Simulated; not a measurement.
# LaLu3O6: the cell at several levels of theory

Cell and atoms of LaLu3O6 in the A-type host structure are relaxed in turn with PBE and r2SCAN. This is a trial cell built on a prototype, not taken from a measured structure, and it needn't be the compound's ground state.

Program: an electronic-structure code. PAW datasets, plane waves, zero pressure. All values are calculated for a non-magnetic cell, which may be hypothetical.

## (1) The cell

Space group Pm (No. 6), monoclinic; conventional cell a = 5.862 Å, b = 3.770 Å, c = 6.530 Å, β = 90.0°, 14.43 Å³ an atom. Around Lu lie 7 O at 2.27–2.61 Å; around O lie 4 Lu at 2.27–2.34 Å; around O lie 1 La at 2.27 Å and 3 Lu at 2.27–2.34 Å; around O lie 4 Lu at 2.61 Å and 2 La at 2.61 Å.

As a file:

```cif
data_structure
_symmetry_space_group_name_H-M 'Pm'
_symmetry_Int_Tables_number 6
_cell_length_a 5.8619
_cell_length_b 3.7700
_cell_length_c 6.5298
_cell_angle_alpha 90.000
_cell_angle_beta 90.000
_cell_angle_gamma 90.000
_cell_volume 144.30
loop_
_atom_site_label
_atom_site_type_symbol
_atom_site_symmetry_multiplicity
_atom_site_Wyckoff_symbol
_atom_site_fract_x
_atom_site_fract_y
_atom_site_fract_z
_atom_site_occupancy
Lu1 Lu 1 a 0.75376 0.00000 0.33333 1
Lu2 Lu 1 b 0.24624 0.50000 0.16667 1
O1 O 1 a 0.35411 0.00000 0.33333 1
O2 O 1 b 0.64589 0.50000 0.16667 1
O3 O 1 a 0.00000 0.00000 0.00000 1
La1 La 1 b 0.75376 0.50000 0.83333 1
Lu3 Lu 1 a 0.24624 0.00000 0.66667 1
O4 O 1 b 0.35411 0.50000 0.83333 1
O5 O 1 a 0.64589 0.00000 0.66667 1
O6 O 1 b 0.00000 0.50000 0.50000 1
```

## (2) PBE: cell and atoms

input.yaml reads:

```yaml
crystal:
  lattice:
    - [5.86191906, 0.0, 0.0]
    - [0.0, 3.76997333, 0.0]
    - [0.0, 0.0, 6.52978535]
  atoms:
    - { symbol: Lu, position: [0.75376432, 0.0, 0.33333333] }
    - { symbol: Lu, position: [0.24623568, 0.5, 0.16666666] }
    - { symbol: O, position: [0.35410935, 0.0, 0.33333333] }
    - { symbol: O, position: [0.64589065, 0.5, 0.16666666] }
    - { symbol: O, position: [0.0, 0.0, 0.0] }
    - { symbol: La, position: [0.75376432, 0.5, 0.83333334] }
    - { symbol: Lu, position: [0.24623568, 0.0, 0.66666666] }
    - { symbol: O, position: [0.35410935, 0.5, 0.83333334] }
    - { symbol: O, position: [0.64589065, 0.0, 0.66666666] }
    - { symbol: O, position: [0.0, 0.5, 0.5] }
kpoints:
  mp_grid: { grid: [4, 6, 4] }
hamiltonian:
  xc: pbe
scf:
  occupations: { method: fermi_dirac, width: 0.02 }
relax:
  f_tol: 0.005
  cell: {}
```

Run with:

```
> dft run input.yaml --threads 2 --pin off --max-ram 29491MiB --backend cpu --events-out ev --progress --plain --runs-dir out
```

Log:

```text
Engine: dft, x86_64-unknown-linux-gnu
Pseudopotentials: kind: paw
Pseudopotential: Lu, paw, valence charge 25, recommended cutoff 420 eV (normal), Lu.paw
Pseudopotential: O, paw, valence charge 6, recommended cutoff 420 eV (normal), O.paw
Pseudopotential: La, paw, valence charge 11, recommended cutoff 420 eV (normal), La.paw
Functional definition: PBE
  parameter kappa = 0.804
  parameter beta = 0.06672455060314922
  exchange = pbe_x(kappa = kappa, mu = beta*pi^2/3)
  correlation = pbe_c(beta = beta)
Crystal: 10 atoms, lattice volume = 144.304 Å³
Basis set: ecut = 420 eV, 2815 PW (Γ), exchange–correlation on 80×54×90 points (8 copies of the dense FFT grid, shifted against one another)
Bands: 74, of which v1, the nominal top of the filled ones, is band 61 counted from 1 (60 counted from 0)
Symmetry: 2 space group operations
Space group: Pm (ITA 6), of the structure as read, at distance tolerance 5.2e-5 Å
k-points: 40 of 96 (time reversal used)
Non-local potential: Lu, projectors of the file, l = 0: 3, l = 1: 2, l = 2: 2, l = 3: 3
Non-local potential: O, projectors of the file, l = 0: 2, l = 1: 2, l = 2: 1
Non-local potential: La, projectors of the file, l = 0: 3, l = 1: 2, l = 2: 2, l = 3: 3
PAW form: soft (Blöchl's): semilocal exchange-correlation on the pseudo side does not see the compensation charge
PAW one-centre angular grid: Lu, 590 points (default); XC on 64 Gauss nodes
PAW one-centre angular grid: O, 110 points (default); XC on 64 Gauss nodes
PAW one-centre angular grid: La, 590 points (default); XC on 64 Gauss nodes
Initial density: superposition of atomic densities (neutral atoms: chi_scale 0, normalization atom), corrected by the library's trained network
Initial wavefunctions: pseudopotential atomic-orbital guess
Functional: x = pbe(κ = 0.804, μ = 0.2195149727645171), c = pbe(β = 0.06672455060314922)
SCF iter   1: F=—  HF=-53870.433206 eV  |F-HF|=—  |Δ(HF+E_count)|=         —  Δρ=2.76e-3  dr2=9.84e-3  ethr=1.77e-3  ⟨swp⟩=6.3  Hψ=13286  notcnv=0  defer=5
preconditioner: auto → Resta (q_TF=auto, 2.653 Å⁻¹)  ε∞=6.7  [insulator: Δε(μ)=3.503 eV  Ē_g=13.935 eV  σ=0.020 eV  W_gap=1.00  n_scr=42 (ndim 8)  ℏωp=33.3 eV  f_vac=0.046  D(μ)=0.00/eV (n_scr^D=0)  ε∞_Penn≈6.7]
SCF iter   2: F=—  HF=-53870.425787 eV  |F-HF|=—  |Δ(HF+E_count)|=   7.42e-3  Δρ=1.54e-3  dr2=2.88e-3  ethr=8.06e-6  ⟨swp⟩=3.5  Hψ=8740  notcnv=0  defer=320
SCF iter   3: F=—  HF=-53870.425889 eV  |F-HF|=—  |Δ(HF+E_count)|=   1.02e-4  Δρ=6.99e-4  dr2=9.88e-4  ethr=2.36e-6  ⟨swp⟩=2.4  Hψ=4716  notcnv=0  defer=320
SCF iter   4: F=—  HF=-53870.425783 eV  |F-HF|=—  |Δ(HF+E_count)|=   1.06e-4  Δρ=2.47e-4  dr2=9.58e-5  ethr=8.10e-7  ⟨swp⟩=2.2  Hψ=5422  notcnv=0  defer=320
SCF iter   5: F=—  HF=-53870.425475 eV  |F-HF|=—  |Δ(HF+E_count)|=   3.08e-4  Δρ=1.70e-4  dr2=3.20e-5  ethr=7.85e-8  ⟨swp⟩=3.0  Hψ=7365  notcnv=0  defer=320
SCF iter   6: F=—  HF=-53870.425472 eV  |F-HF|=—  |Δ(HF+E_count)|=   3.04e-6  Δρ=7.78e-5  dr2=1.03e-5  ethr=2.62e-8  ⟨swp⟩=2.0  Hψ=5072  notcnv=0  defer=320
SCF iter   7: F=—  HF=-53870.425471 eV  |F-HF|=—  |Δ(HF+E_count)|=   8.80e-7  Δρ=2.65e-5  dr2=1.05e-6  ethr=8.41e-9  ⟨swp⟩=2.0  Hψ=4986  notcnv=0  defer=320
SCF iter   8: F=—  HF=-53870.425471 eV  |F-HF|=—  |Δ(HF+E_count)|=   5.45e-7  Δρ=1.87e-5  dr2=4.77e-7  ethr=8.58e-10  ⟨swp⟩=2.0  Hψ=4919  notcnv=0  defer=320
SCF iter   9: F=-53870.425472 eV  HF=-53870.425472 eV  |F-HF|=3.59e-8  |Δ(HF+E_count)|=   1.17e-7  Δρ=5.57e-6  dr2=4.02e-8  ethr=8.20e-11  ⟨swp⟩=5.1  Hψ=15794  notcnv=0
SCF 1 converged in 9 iterations: F = -53870.425472 eV  dr2 = 4.02e-8
relax step   1: F+E_penalty+E_count = -53870.42547165 eV  Δ(F+E_penalty+E_count) = +0.000e0 eV  max|allowed force component| = 1.712e0 eV/Å  Δτ_max = 0.0000 Å  P = -5.205 GPa  Ω = 144.304 Å³  (9 SCF iters, dr2 threshold 1.00e-7 eV, accepted)
Crystal: 10 atoms, lattice volume = 139.220 Å³
Basis set: ecut = 420 eV, 2739 PW (Γ), exchange–correlation on 80×54×90 points (8 copies of the dense FFT grid, shifted against one another)
Initial density: handed on by an earlier stage of this run
Initial wavefunctions: those handed on with the density
iter 1 solved again at ethr=4.00e-4 eV; its pass at ethr=3.10e-3 eV (dr2=4.89e-1 eV) is discarded
SCF iter   1: F=—  HF=-53871.028813 eV  |F-HF|=—  |Δ(HF+E_count)|=         —  Δρ=1.95e-2  dr2=4.88e-1  ethr=4.00e-4  ⟨swp⟩=3.1  Hψ=21282  notcnv=0
preconditioner: auto → Resta (q_TF=auto, 2.669 Å⁻¹)  ε∞=7.1  [insulator: Δε(μ)=3.565 eV  Ē_g=13.716 eV  σ=0.020 eV  W_gap=1.00  n_scr=42 (ndim 8)  ℏωp=33.9 eV  f_vac=0.034  D(μ)=0.00/eV (n_scr^D=0)  ε∞_Penn≈7.1]
SCF iter   2: F=—  HF=-53870.930681 eV  |F-HF|=—  |Δ(HF+E_count)|=   9.81e-2  Δρ=8.48e-3  dr2=9.84e-2  ethr=4.00e-4  ⟨swp⟩=5.2  Hψ=6540  notcnv=0
SCF iter   3: F=—  HF=-53870.908750 eV  |F-HF|=—  |Δ(HF+E_count)|=   2.19e-2  Δρ=3.84e-3  dr2=2.29e-2  ethr=8.07e-5  ⟨swp⟩=4.6  Hψ=6587  notcnv=0  defer=134
SCF iter   4: F=—  HF=-53870.905036 eV  |F-HF|=—  |Δ(HF+E_count)|=   3.71e-3  Δρ=1.72e-3  dr2=4.10e-3  ethr=1.87e-5  ⟨swp⟩=4.8  Hψ=7136  notcnv=0  defer=151
SCF iter   5: F=—  HF=-53870.904461 eV  |F-HF|=—  |Δ(HF+E_count)|=   5.75e-4  Δρ=8.49e-4  dr2=8.36e-4  ethr=3.36e-6  ⟨swp⟩=3.4  Hψ=6431  notcnv=0  defer=182
SCF iter   6: F=—  HF=-53870.904202 eV  |F-HF|=—  |Δ(HF+E_count)|=   2.59e-4  Δρ=2.97e-4  dr2=1.42e-4  ethr=6.85e-7  ⟨swp⟩=2.6  Hψ=6005  notcnv=0  defer=182
SCF iter   7: F=—  HF=-53870.904240 eV  |F-HF|=—  |Δ(HF+E_count)|=   3.88e-5  Δρ=1.45e-4  dr2=2.39e-5  ethr=1.17e-7  ⟨swp⟩=3.4  Hψ=7210  notcnv=0  defer=182
SCF iter   8: F=—  HF=-53870.904224 eV  |F-HF|=—  |Δ(HF+E_count)|=   1.66e-5  Δρ=8.32e-5  dr2=8.62e-6  ethr=1.96e-8  ⟨swp⟩=3.4  Hψ=7408  notcnv=0  defer=182
SCF iter   9: F=—  HF=-53870.904225 eV  |F-HF|=—  |Δ(HF+E_count)|=   7.64e-7  Δρ=3.38e-5  dr2=1.95e-6  ethr=7.07e-9  ⟨swp⟩=3.0  Hψ=6449  notcnv=0  defer=182
SCF iter  10: F=—  HF=-53870.904227 eV  |F-HF|=—  |Δ(HF+E_count)|=   2.14e-6  Δρ=2.27e-5  dr2=6.83e-7  ethr=8.20e-10  ⟨swp⟩=7.0  Hψ=16838  notcnv=0
SCF iter  11: F=-53870.904227 eV  HF=-53870.904227 eV  |F-HF|=1.33e-7  |Δ(HF+E_count)|=   1.38e-7  Δρ=9.51e-6  dr2=1.15e-7  ethr=5.60e-10  ⟨swp⟩=7.0  Hψ=14847  notcnv=0
SCF 2 converged in 11 iterations: F = -53870.904227 eV  dr2 = 1.15e-7
relax step   2: F+E_penalty+E_count = -53870.90422653 eV  Δ(F+E_penalty+E_count) = -4.788e-1 eV  max|allowed force component| = 1.061e0 eV/Å  Δτ_max = 0.1953 Å  P = +0.379 GPa  Ω = 139.220 Å³  energy of the carried Pulay correction = +1.741e-2 eV  (11 SCF iters, dr2 threshold 1.00e-6 eV, accepted)
Crystal: 10 atoms, lattice volume = 138.435 Å³
iter 1 solved again at ethr=7.55e-5 eV; its pass at ethr=3.10e-3 eV (dr2=9.21e-2 eV) is discarded
SCF iter   1: F=—  HF=-53871.099294 eV  |F-HF|=—  |Δ(HF+E_count)|=         —  Δρ=8.67e-3  dr2=9.18e-2  ethr=7.55e-5  ⟨swp⟩=3.4  Hψ=16401  notcnv=0
preconditioner: auto → Resta (q_TF=auto, 2.671 Å⁻¹)  ε∞=7.4  [insulator: Δε(μ)=3.632 eV  Ē_g=13.461 eV  σ=0.020 eV  W_gap=1.00  n_scr=42 (ndim 8)  ℏωp=34.0 eV  f_vac=0.042  D(μ)=0.00/eV (n_scr^D=0)  ε∞_Penn≈7.4]
SCF iter   2: F=—  HF=-53871.080780 eV  |F-HF|=—  |Δ(HF+E_count)|=   1.85e-2  Δρ=3.96e-3  dr2=1.88e-2  ethr=7.52e-5  ⟨swp⟩=4.5  Hψ=6460  notcnv=0
SCF iter   3: F=—  HF=-53871.076571 eV  |F-HF|=—  |Δ(HF+E_count)|=   4.21e-3  Δρ=1.58e-3  dr2=3.17e-3  ethr=1.54e-5  ⟨swp⟩=5.2  Hψ=8553  notcnv=0
SCF iter   4: F=—  HF=-53871.076299 eV  |F-HF|=—  |Δ(HF+E_count)|=   2.72e-4  Δρ=8.46e-4  dr2=8.22e-4  ethr=2.60e-6  ⟨swp⟩=3.6  Hψ=6515  notcnv=0
SCF iter   5: F=—  HF=-53871.075913 eV  |F-HF|=—  |Δ(HF+E_count)|=   3.86e-4  Δρ=2.60e-4  dr2=8.58e-5  ethr=6.74e-7  ⟨swp⟩=3.4  Hψ=7991  notcnv=0  defer=1
SCF iter   6: F=—  HF=-53871.075852 eV  |F-HF|=—  |Δ(HF+E_count)|=   6.06e-5  Δρ=1.33e-4  dr2=2.83e-5  ethr=7.03e-8  ⟨swp⟩=3.0  Hψ=6495  notcnv=0  defer=1
SCF iter   7: F=—  HF=-53871.075854 eV  |F-HF|=—  |Δ(HF+E_count)|=   2.01e-6  Δρ=9.27e-5  dr2=1.15e-5  ethr=2.32e-8  ⟨swp⟩=3.0  Hψ=7432  notcnv=0  defer=1
SCF iter   8: F=—  HF=-53871.075853 eV  |F-HF|=—  |Δ(HF+E_count)|=   1.65e-6  Δρ=3.09e-5  dr2=1.32e-6  ethr=9.43e-9  ⟨swp⟩=3.2  Hψ=7263  notcnv=0  defer=1
SCF iter   9: F=-53871.075853 eV  HF=-53871.075853 eV  |F-HF|=2.91e-8  |Δ(HF+E_count)|=   1.52e-8  Δρ=1.29e-5  dr2=2.61e-7  ethr=8.20e-10  ⟨swp⟩=7.0  Hψ=15780  notcnv=0
SCF 3 converged in 9 iterations: F = -53871.075853 eV  dr2 = 2.61e-7
relax step   3: F+E_penalty+E_count = -53871.07585258 eV  Δ(F+E_penalty+E_count) = -1.716e-1 eV  max|allowed force component| = 4.542e-1 eV/Å  Δτ_max = 0.1070 Å  P = +0.666 GPa  Ω = 138.435 Å³  energy of the carried Pulay correction = +2.015e-2 eV  (9 SCF iters, dr2 threshold 1.00e-6 eV, accepted)
[... from here on, the SCF cycles and remarks between the steps are left out ...]
relax step   4: F+E_penalty+E_count = -53871.12665691 eV  Δ(F+E_penalty+E_count) = -5.080e-2 eV  max|allowed force component| = 3.130e-1 eV/Å  Δτ_max = 0.1369 Å  P = -0.672 GPa  Ω = 140.513 Å³  energy of the carried Pulay correction = +1.292e-2 eV  (10 SCF iters, dr2 threshold 1.00e-6 eV, accepted)
relax step   5: F+E_penalty+E_count = -53871.14363487 eV  Δ(F+E_penalty+E_count) = -1.698e-2 eV  max|allowed force component| = 2.146e-1 eV/Å  Δτ_max = 0.0476 Å  P = +0.355 GPa  Ω = 139.612 Å³  energy of the carried Pulay correction = +1.604e-2 eV  (8 SCF iters, dr2 threshold 1.00e-6 eV, accepted)
relax step   6: F+E_penalty+E_count = -53871.14717965 eV  Δ(F+E_penalty+E_count) = -3.545e-3 eV  max|allowed force component| = 3.040e-2 eV/Å  Δτ_max = 0.0137 Å  P = +0.008 GPa  Ω = 139.786 Å³  energy of the carried Pulay correction = +1.544e-2 eV  (6 SCF iters, dr2 threshold 1.00e-6 eV, accepted)
relax step   7: F+E_penalty+E_count = -53871.14823471 eV  Δ(F+E_penalty+E_count) = -1.055e-3 eV  max|allowed force component| = 2.474e-2 eV/Å  Δτ_max = 0.0150 Å  P = -0.072 GPa  Ω = 139.840 Å³  energy of the carried Pulay correction = +1.525e-2 eV  (9 SCF iters, dr2 threshold 8.46e-8 eV, accepted)
relax step   8: F+E_penalty+E_count = -53871.14919230 eV  Δ(F+E_penalty+E_count) = -9.576e-4 eV  max|allowed force component| = 1.624e-2 eV/Å  Δτ_max = 0.0144 Å  P = -0.044 GPa  Ω = 139.800 Å³  energy of the carried Pulay correction = +1.539e-2 eV  (9 SCF iters, dr2 threshold 1.40e-7 eV, accepted)
relax step   9: F+E_penalty+E_count = -53871.14928771 eV  Δ(F+E_penalty+E_count) = -9.540e-5 eV  max|allowed force component| = 2.036e-2 eV/Å  Δτ_max = 0.0065 Å  P = -0.002 GPa  Ω = 139.788 Å³  energy of the carried Pulay correction = +1.543e-2 eV  (8 SCF iters, dr2 threshold 4.76e-8 eV, accepted)
relax step  10: F+E_penalty+E_count = -53871.14937836 eV  Δ(F+E_penalty+E_count) = -9.065e-5 eV  max|allowed force component| = 3.749e-3 eV/Å  Δτ_max = 0.0020 Å  P = -0.006 GPa  Ω = 139.785 Å³  energy of the carried Pulay correction = +1.544e-2 eV  (7 SCF iters, dr2 threshold 2.59e-8 eV, accepted)
relax step  11: F+E_penalty+E_count = -53871.13831914 eV  Δ(F+E_penalty+E_count) = +1.106e-2 eV  max|allowed force component| = 3.902e-3 eV/Å  Δτ_max = 0.0000 Å  P = -0.140 GPa  Ω = 139.785 Å³  stress off target by 2.63e-1 GPa  SCF on the basis re-selected at this cell (its energy is not comparable with the rows above)  (8 SCF iters)
relax step  12: F+E_penalty+E_count = -53871.13901263 eV  Δ(F+E_penalty+E_count) = -6.935e-4 eV  max|allowed force component| = 7.039e-3 eV/Å  Δτ_max = 0.0059 Å  P = -0.006 GPa  Ω = 139.679 Å³  energy of the carried Pulay correction = +3.838e-4 eV  (7 SCF iters, dr2 threshold 1.73e-7 eV, accepted)
relax step  13: F+E_penalty+E_count = -53871.13903661 eV  Δ(F+E_penalty+E_count) = -2.398e-5 eV  max|allowed force component| = 1.583e-3 eV/Å  Δτ_max = 0.0027 Å  P = -0.002 GPa  Ω = 139.679 Å³  energy of the carried Pulay correction = +3.834e-4 eV  (8 SCF iters, dr2 threshold 3.10e-9 eV, accepted)
iter 1 solved again at ethr=2.93e-7 eV; its pass at ethr=3.10e-3 eV (dr2=3.57e-4 eV) is discarded
SCF iter   1: F=—  HF=-53871.138648 eV  |F-HF|=—  |Δ(HF+E_count)|=         —  Δρ=3.90e-5  dr2=2.23e-7  ethr=2.93e-7  ⟨swp⟩=5.1  Hψ=26956  notcnv=0
eigensolver tolerance schedule: the retry pair's looser diagonalisation over-reported the residual by 1599.45 of it (diagonalisation noise at 0.18 of the residual, at the tolerance the schedule requests for it); recorded, not acted on — ethr = c·dr2/N_el stays at c = 1.0e-1
preconditioner: auto → Resta (q_TF=auto, 2.667 Å⁻¹)  ε∞=7.4  [insulator: Δε(μ)=3.560 eV  Ē_g=13.409 eV  σ=0.020 eV  W_gap=1.00  n_scr=42 (ndim 8)  ℏωp=33.8 eV  f_vac=0.046  D(μ)=0.00/eV (n_scr^D=0)  ε∞_Penn≈7.4]
SCF iter   2: F=—  HF=-53871.138679 eV  |F-HF|=—  |Δ(HF+E_count)|=   3.06e-5  Δρ=2.05e-5  dr2=8.61e-8  ethr=1.83e-10  ⟨swp⟩=4.0  Hψ=10025  notcnv=0
SCF iter   3: F=—  HF=-53871.138681 eV  |F-HF|=—  |Δ(HF+E_count)|=   2.42e-6  Δρ=9.60e-6  dr2=1.35e-8  ethr=7.06e-11  ⟨swp⟩=2.0  Hψ=4905  notcnv=0
SCF iter   4: F=—  HF=-53871.138682 eV  |F-HF|=—  |Δ(HF+E_count)|=   6.64e-7  Δρ=1.99e-6  dr2=1.40e-9  ethr=1.11e-11  ⟨swp⟩=2.7  Hψ=6995  notcnv=0
SCF iter   5: F=—  HF=-53871.138682 eV  |F-HF|=—  |Δ(HF+E_count)|=   1.92e-8  Δρ=5.68e-7  dr2=3.02e-10  ethr=1.15e-12  ⟨swp⟩=3.2  Hψ=7342  notcnv=0
SCF iter   6: F=—  HF=-53871.138682 eV  |F-HF|=—  |Δ(HF+E_count)|=  1.53e-10  Δρ=2.77e-7  dr2=1.05e-10  ethr=1.00e-12  ⟨swp⟩=7.1  Hψ=16897  notcnv=0
SCF iter   7: F=-53871.138682 eV  HF=-53871.138682 eV  |F-HF|=1.46e-11  |Δ(HF+E_count)|=  3.64e-11  Δρ=1.62e-7  dr2=3.75e-11  ethr=1.00e-12  ⟨swp⟩=6.0  Hψ=15156  notcnv=0
SCF 14 converged in 7 iterations: F = -53871.138682 eV  dr2 = 3.75e-11
relax step  14: F+E_penalty+E_count = -53871.13868210 eV  Δ(F+E_penalty+E_count) = +3.545e-4 eV  max|allowed force component| = 1.608e-3 eV/Å  Δτ_max = 0.0000 Å  P = -0.005 GPa  Ω = 139.679 Å³  stress off target by 2.52e-2 GPa  SCF on the basis re-selected at this cell (its energy is not comparable with the rows above)  (7 SCF iters)
basis re-selected at this cell: Δ(F+E_penalty+E_count) = +3.545e-4 eV, ΔP = -0.003 GPa vs the last step (what re-selecting the basis moved, of the pressure what is left beyond the Pulay correction that the steps carried, after the strain that the cell walked since its last selection, with what the two solves' SCF thresholds leave and, on support functions, any second-order correction that the steps lacked; it is no measure of the basis error at this ecutwfc). This SCF's stress stands 2.52e-2 GPa from its target on what of the cell is left free (relax.cell.stress_tol is 5.00e-2 GPa) and its largest allowed force component is 1.61e-3 eV/Å (relax.f_tol is 5.00e-3 eV/Å): within both
SCF converged after 7 iterations
Free energy (F): -53871.138682 eV
Harris-Foulkes:  -53871.138682 eV  (|F-HF|=1.46e-11)
Internal energy: -53871.138682 eV  (E = F + TS)
E sigma→0 (E₀):  -53871.138682 eV
Fermi energy:    13.744638 eV
--- Per-component energies (eV) ---
  E_band       = 215.783962
  E_kinetic    = 2506.390952
  E_local      = -23077.072425  (includes V_loc(G=0)·N_el)
  E_nonlocal   = 2113.819251
  E_hartree    = 9693.951749
  E_xc         = -1244.465521
  E_vxc        = -1497.761636  (∫ρ·V_xc dr)
  E_paw        = -28486.927652  (= ΣΔE_a)
  E_vpaw       = 782.489501  (= ΣTr[D̂ρ^β])
  E_aug_tail   = 0.014733  (compensation charges beyond the density's cutoff)
  E_ewald      = -15376.849770
  E_smearing   = -0.000000  (= −TS)
  E_closure    = -0.000000  (closes the sum)
  Σ components = -53871.138682   (vs F -53871.138682, Δ=0.00e0)
--- Forces (eV/Å), atoms counted from 1 ---
  atom   1  Lu    -0.00009739     0.00000000    -0.00056755
  atom   2  Lu     0.00055988     0.00000000    -0.00098704
  atom   3  O      0.00021329     0.00000000     0.00025265
  atom   4  O      0.00001372     0.00000000    -0.00059535
  atom   5  O      0.00040637     0.00000000     0.00099263
  atom   6  La    -0.00075743     0.00000000     0.00160764
  atom   7  Lu    -0.00024247     0.00000000     0.00007200
  atom   8  O     -0.00030285     0.00000000    -0.00064695
  atom   9  O      0.00016517     0.00000000    -0.00047931
  atom  10  O      0.00006033     0.00000000     0.00034908
  max |Σ_I F_I| component: 1.86e-5 eV/Å
--- Stress (GPa, compression-positive) ---
        0.000023       0.000000      -0.011901
        0.000000      -0.025215       0.000000
       -0.011901       0.000000       0.010956
  P = ⅓ Tr σ = -0.0047 GPa (-0.047 kbar)
--- Relaxed structure (12 steps of the walk, 12 accepted, 2 SCFs on fresh bases) ---
  F+E_penalty+E_count = -53871.13868210 eV   max|allowed force component| = 1.608e-3 eV/Å   (the final SCF, on the basis selected at the relaxed cell)
  cell:  # Å, volume = 139.6789 Å³
    - [5.895075705167839, 1.894432126227491e-17, -0.0593621693267304]
    - [1.2183652688259458e-17, 3.6389087245103653, 4.238561154220331e-18]
    - [-0.06612548205568426, 7.341403269265834e-18, 6.512002501758193]
  atoms:
    - { symbol: Lu, position: [0.7532307765693047, 9.21046478489102e-20, 0.3305947417208572] }
    - { symbol: Lu, position: [0.2526886787055545, 0.5, 0.17057778711161017] }
    - { symbol: O, position: [0.35978877136993836, -9.8042834972557e-19, 0.33002971846474805] }
    - { symbol: O, position: [0.6338770697067093, 0.5, 0.17405791264652637] }
    - { symbol: O, position: [-0.011744365480510645, 2.027408800406733e-18, 0.04202744199692256] }
    - { symbol: La, position: [0.7751688976945075, 0.5, 0.8448578851034628] }
    - { symbol: Lu, position: [0.268250420850235, -3.800365325185564e-18, 0.644338720718571] }
    - { symbol: O, position: [0.3157447110452274, 0.5, 0.8314934782070743] }
    - { symbol: O, position: [0.6420042426051698, 6.709035551831432e-19, 0.6540950728271027] }
    - { symbol: O, position: [0.010990796933864105, 0.5, 0.47792722120312614] }
```

It took 4.8 min on 2 threads of AMD EPYC 7R13 (Zen 3), shared host; peak memory 0.81 GiB.

The path of the relaxation:

```
step  energy change (meV/atom)  largest force (eV/Å)  pressure (GPa)  volume (Å³/atom)
   1                       0.0                1.7121           -5.21            14.430
   2                     -47.9                1.0611            0.38            13.922
   3                     -65.0                0.4542            0.67            13.844
   4                     -70.1                0.3130           -0.67            14.051
   5                     -71.8                0.2146            0.35            13.961
   6                     -72.2                0.0304            0.01            13.979
   7                     -72.3                0.0247           -0.07            13.984
   8                     -72.4                0.0162           -0.04            13.980
   9                     -72.4                0.0204            0.00            13.979
  10                     -72.4                0.0037           -0.01            13.979
  11                     -71.3                0.0039           -0.14            13.979
  12                     -71.4                0.0070           -0.01            13.968
  13                     -71.4                0.0016            0.00            13.968
  14                     -71.3                0.0016            0.00            13.968
```

Step 11 solves the same cell on a plane-wave basis chosen anew, so the energy can jump there without a move.

The table lists every geometry solved, with passes on a fresh basis, whose energies don't compare exactly with the rows above.

```
                       before   after   change
                a (Å)   5.862   5.895  +0.57 %
                b (Å)   3.770   3.639  -3.48 %
                c (Å)   6.530   6.512  -0.27 %
                β (°)  90.000  91.159  +1.29 %
     volume (Å³/atom)  14.430  13.968  -3.20 %
shortest distance (Å)   2.267   2.127  -6.14 %
          space group      Pm      Pm     same
```

(Continued in part 2 of 2.)
